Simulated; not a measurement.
# ZrAlN3: the cost of one run

Method: DFT PBE, scalar-relativistic, plane waves, PAW.

1 further run of the same task is left out (it didn't finish).

## 1. The starting structure

The structure is trigonal, space group R-3m (No. 166). The conventional cell has a = 5.399 Å, b = 5.399 Å, c = 6.682 Å, α = 90.00°, β = 90.00°, γ = 120.00°. Around Zr (site symmetry -3m) lie 6 N at 1.92 Å. Around Al (site symmetry -3m) lie 12 N at 2.70 to 2.72 Å. N (site symmetry 2/m) is surrounded by 2 Zr at 1.92 Å and 4 Al at 2.70 to 2.72 Å.

Structure file:

```
Zr Al N
1.0
     2.69961    1.55862    2.22734
    -2.69961    1.55862    2.22734
     0.00000   -3.11724    2.22734
Zr Al N
1 1 3
Direct
  0.50000 0.50000 0.50000
  0.00000 0.00000 0.00000
  0.00000 0.50000 0.50000
  0.50000 0.00000 0.50000
  0.50000 0.50000 0.00000
```

A structure generator made this guess: species swapped into a database cell of FeBiO3 (R-3m, No. 166), with Zr on the Fe sites, Al on the Bi sites and N on the O sites. The dimensions are guesses.

## 2. A first look at the guess

File input.yaml:

```yaml
crystal:
  lattice:
    - [2.69960554, 1.55861799, 2.22734313]
    - [-2.69960554, 1.55861799, 2.22734313]
    - [0.0, -3.11723597, 2.22734313]
  atoms:
    - { symbol: Zr, position: [0.5, 0.5, 0.5] }
    - { symbol: Al, position: [0.0, 0.0, 0.0] }
    - { symbol: "N", position: [0.0, 0.5, 0.5] }
    - { symbol: "N", position: [0.5, 0.0, 0.5] }
    - { symbol: "N", position: [0.5, 0.5, 0.0] }
basis:
  ecutwfc: 420
kpoints:
  mp_grid: { grid: [6, 6, 6] }
hamiltonian:
  xc: pbe
scf:
  occupations: { method: gaussian, width: 0.1 }
  lower_state_search: "off"
output:
  forces: true
  stress: true
  eigenvalues: true
```

Launch:

```console
dft run input.yaml --threads 1 --pin off --max-ram 2560MiB --backend cpu --events-out ev --progress --plain --runs-dir out
```

Q: Estimate wall time and peak memory on 1 thread of Intel Xeon at 2.70GHz, shared host.

About 2.2 s, with a peak of 0.36 GiB.
